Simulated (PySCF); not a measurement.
# C6H6N6Ni (+3): ligand-field states, part 3 of 3

PySCF 2.14.0. Atoms count from 0. The steps go on from the part before.

## 8. Ligand-field states: state-averaged CASSCF (polar angle and twist at [49.1, 0]°)

What the job is given:

```
{"job": {"kind": "lf", "basis": {"metal": "x2c-TZVPall", "ligand": "x2c-SVPall"}, "nevpt": true, "reuse": true}, "charge": 3, "metal": "Ni", "open_shell": "d7"}
Ni     0.000000     0.000000     0.000000
N      1.526824     0.000000     1.322576
C      2.396055     0.000000     2.075528
H      3.212377     0.000000     2.782648
N     -0.763412     1.322268     1.322576
C     -1.198028     2.075045     2.075528
H     -1.606189     2.782000     2.782648
N     -0.763412    -1.322268     1.322576
C     -1.198028    -2.075045     2.075528
H     -1.606189    -2.782000     2.782648
N      1.526824     0.000000    -1.322576
C      2.396055     0.000000    -2.075528
H      3.212377     0.000000    -2.782648
N     -0.763412     1.322268    -1.322576
C     -1.198028     2.075045    -2.075528
H     -1.606189     2.782000    -2.782648
N     -0.763412    -1.322268    -1.322576
C     -1.198028    -2.075045    -2.075528
H     -1.606189    -2.782000    -2.782648
```

With the program's defaults for keys left out, this is: state-averaged CASSCF of the metal d shell, SC-NEVPT2 on the averaged canonical orbitals, state-interaction spin-orbit coupling.

Standard output:

```text
basis functions 246, electrons 109, active (7e, 5o)
start from the orbitals of the previous structure
stage 1: DIIS on the effective Fock matrix, level shift 0.30
cycle   1  E = -2066.3238762594  dE = -2.066e+03  max|g| = 1.978e+00
cycle   2  E = -2074.1928286219  dE = -7.869e+00  max|g| = 6.657e-01
cycle   3  E = -2074.8691092784  dE = -6.763e-01  max|g| = 2.121e-01
cycle   4  E = -2074.5264471146  dE =  3.427e-01  max|g| = 3.804e-01
cycle   5  E = -2074.2496549805  dE =  2.768e-01  max|g| = 4.481e-01
cycle   6  E = -2074.1125541955  dE =  1.371e-01  max|g| = 5.656e-01
cycle   7  E = -2074.0801556275  dE =  3.240e-02  max|g| = 5.250e-01
cycle   8  E = -2074.1990867826  dE = -1.189e-01  max|g| = 5.420e-01
cycle   9  E = -2074.4976440553  dE = -2.986e-01  max|g| = 2.879e-01
cycle  10  E = -2074.7100289853  dE = -2.124e-01  max|g| = 1.894e-01
cycle  11  E = -2074.9387429879  dE = -2.287e-01  max|g| = 1.330e-01
cycle  12  E = -2074.9916992318  dE = -5.296e-02  max|g| = 1.719e-01
cycle  13  E = -2074.9507342473  dE =  4.096e-02  max|g| = 1.429e-01
cycle  14  E = -2074.9556400947  dE = -4.906e-03  max|g| = 2.550e-01
cycle  15  E = -2074.9428350153  dE =  1.281e-02  max|g| = 2.484e-01
stage 2: quasi-Newton rotations from the point of smallest gradient
cycle  17  E = -2075.0298484360  dE = -9.111e-02  max|g| = 8.398e-02
cycle  18  E = -2075.0404508584  dE = -1.060e-02  max|g| = 5.609e-02
cycle  20  E = -2075.0474699722  dE = -7.019e-03  max|g| = 2.378e-02
cycle  21  E = -2075.0476706590  dE = -2.007e-04  max|g| = 2.039e-02
cycle  22  E = -2075.0480930479  dE = -4.224e-04  max|g| = 1.525e-03
cycle  23  E = -2075.0480955968  dE = -2.549e-06  max|g| = 3.206e-04
cycle  24  E = -2075.0480959234  dE = -3.267e-07  max|g| = 3.481e-04
cycle  25  E = -2075.0480960797  dE = -1.562e-07  max|g| = 8.329e-05
cycle  26  E = -2075.0480961051  dE = -2.548e-08  max|g| = 4.794e-05
cycle  27  E = -2075.0480961133  dE = -8.131e-09  max|g| = 1.363e-05
cycle  28  E = -2075.0480961140  dE = -7.640e-10  max|g| = 8.545e-06
converged average energy = -2075.0480961140

 mult deg   label        CASSCF/cm-1   NEVPT2/cm-1
   4   2   4E'                 0.0           0.0
   2   2   2E''            17695.1       11910.4
   4   2   4E''             8835.0       14336.5
   4   1   4A2'            10744.6       14489.3
   4   1   4A2''            9025.2       15149.1
   4   1   4A1''            9076.7       15193.2
   2   2   2E'             20354.8       18834.1
   2   1   2A1'            20503.7       19200.8
   2   2   2E'             21642.5       20155.2
   2   1   2A2'            24937.7       22552.6
   2   2   2E'             26889.4       25224.6
   4   2   4E''            27392.2       29765.3
   2   1   2A2'            32574.1       31643.4
   4   1   4A2'            26540.5       31797.4
   2   1   2A2''           28436.1       32671.0
   2   1   2A1''           28606.0       32857.5
   2   2   2E''            30217.7       33550.1
   2   2   2E''            34804.3       36581.0
   2   2   2E''            34072.7       36943.5
   2   1   2A1''           34012.6       37894.8
   2   1   2A2''           34142.7       37950.1
   2   2   2E''            36681.9       39403.4
   2   1   2A1'            39356.7       42937.5
   2   2   2E'             42016.0       47194.2
   2   2   2E'             49569.6       49170.8
   2   2   2E'             41543.6       49934.2
   2   2   2E''            51527.0       50770.3
   2   1   2A1''           52938.7       52709.9
   2   1   2A2''           53160.8       52924.4
   2   1   2A2'            55934.6       59323.9
   2   1   2A1'            73358.2       66944.1
   2   2   2E''            77784.0       73271.5
   2   2   2E'             82060.4       79647.4

spin-orbit levels / cm-1
      0.00  x2  4E' 1.00
    408.03  x2  4E' 0.99
    852.64  x2  4E' 0.99
   1324.17  x2  4E' 0.99
  12116.40  x2  2E'' 0.94 4A2' 0.03
  12652.67  x2  2E'' 0.87 4A2' 0.10
  14311.51  x2  4E'' 0.50 4A2' 0.43 2E'' 0.05
  14652.67  x2  4E'' 0.67 4A2' 0.23 2E'' 0.09
  14662.64  x2  4A2'' 0.48 4A1'' 0.47 2E' 0.05
  14689.02  x2  4E'' 0.99
  15273.18  x2  4E'' 0.99
  15496.12  x2  4A2'' 0.52 4A1'' 0.46
  15733.83  x2  4A2' 0.68 4E'' 0.29 2E'' 0.03
  16085.62  x2  4A2' 0.53 4E'' 0.46
  16204.52  x2  4A1'' 0.53 4A2'' 0.47
  16821.36  x2  4A1'' 0.50 4A2'' 0.48
  19064.89  x2  2E' 0.95
  20017.32  x2  2A1' 0.93 2A2' 0.03 4E'' 0.03
  20261.11  x2  2E' 0.98
  20860.19  x2  2E' 0.98
  20866.59  x2  2E' 0.97
  23285.51  x2  2A2' 0.95 2A1' 0.03
  25708.84  x2  2E' 0.98
  26336.54  x2  2E' 0.98
  30160.76  x2  4E'' 0.99
  30245.33  x2  4E'' 0.98
  30325.07  x2  4E'' 0.86 2A2' 0.12
  30581.73  x2  4E'' 0.91 2A2' 0.05
  32211.54  x2  4A2' 0.88 2E'' 0.10
  32421.26  x2  4A2' 0.85 2A2' 0.08 2E'' 0.03
```

Run time: 34 s. Hardware: 1 thread of AMD EPYC 7R43, shared host; peak memory 0.64 GiB.

From this job:

```csv
quantity,value
spin-orbit constant ζ,682 cm⁻¹
```

Powder susceptibility:

```csv
T (K),χT (cm³ K/mol),μ(eff)
2,2.947,4.86
20,3.000,4.90
100,3.228,5.08
300,3.438,5.24
```

## 9. Ligand field across the series

From the NEVPT2 states (cm⁻¹; the spread is that of the fitted one-electron ligand-field levels):

| step | setting | ground state | next state | orbital spread | Racah B | ζ | μ(eff), 300 K |
| --- | --- | --- | --- | --- | --- | --- | --- |
| 2 | as given | 4T1g | 2Eg at 1903 | 16488 | 1153 | 688 | 5.09 |
| 3 | polar angle and twist at [50, 60] | 4Eg | 4A2g at 799 | 16155 | 1196 | 688 | 5.06 |
| 4 | polar angle and twist at [59, 60] | 4A2g | 4Eg at 864 | 16574 | 1179 | 688 | 4.92 |
| 5 | polar angle and twist at [54.7356, 45] | 4E | 4A2 at 952 | 16159 | 1152 | 688 | 5.03 |
| 6 | polar angle and twist at [52, 30] | 4E | 4A2 at 4293 | 14701 | 1194 | 686 | 5.09 |
| 7 | polar angle and twist at [50, 15] | 4E | 4A2 at 9183 | 13295 | 1208 | 683 | 5.20 |
| 8 | polar angle and twist at [49.1, 0] | 4E' | 2E'' at 11910 | 12856 | 1197 | 682 | 5.24 |

## 10. Summary of results

The summary covers parts 1 to 3.

| quantity | value |
| --- | --- |
| spin-orbit constant ζ (step 2, state-averaged CASSCF) | 688 cm⁻¹ |
| ground multiplicity, μ(eff) at 300 K (step 2, 6 donors at 2.02 Å) | 4, 5.09 μB |
| ground multiplicity, μ(eff) at 300 K (step 3, 6 donors at 2.02 Å) | 4, 5.06 μB |
| ground multiplicity, μ(eff) at 300 K (step 4, 6 donors at 2.02 Å) | 4, 4.92 μB |
| ground multiplicity, μ(eff) at 300 K (step 5, 6 donors at 2.02 Å) | 4, 5.03 μB |
| ground multiplicity, μ(eff) at 300 K (step 6, 6 donors at 2.02 Å) | 4, 5.09 μB |
| ground multiplicity, μ(eff) at 300 K (step 7, 6 donors at 2.02 Å) | 4, 5.20 μB |
| ground multiplicity, μ(eff) at 300 K (step 8, 6 donors at 2.02 Å) | 4, 5.24 μB |

In words: In step 2, χT goes from 1.77 at 2 K to 3.24 cm³ K/mol at 300 K, as higher levels fill or mix in. The spread of the ligand-field levels runs from 12856 cm⁻¹ (polar angle and twist at [49.1, 0]) to 16574 cm⁻¹ (polar angle and twist at [59, 60]); μ(eff) at 300 K: 4.92 to 5.24 μB.
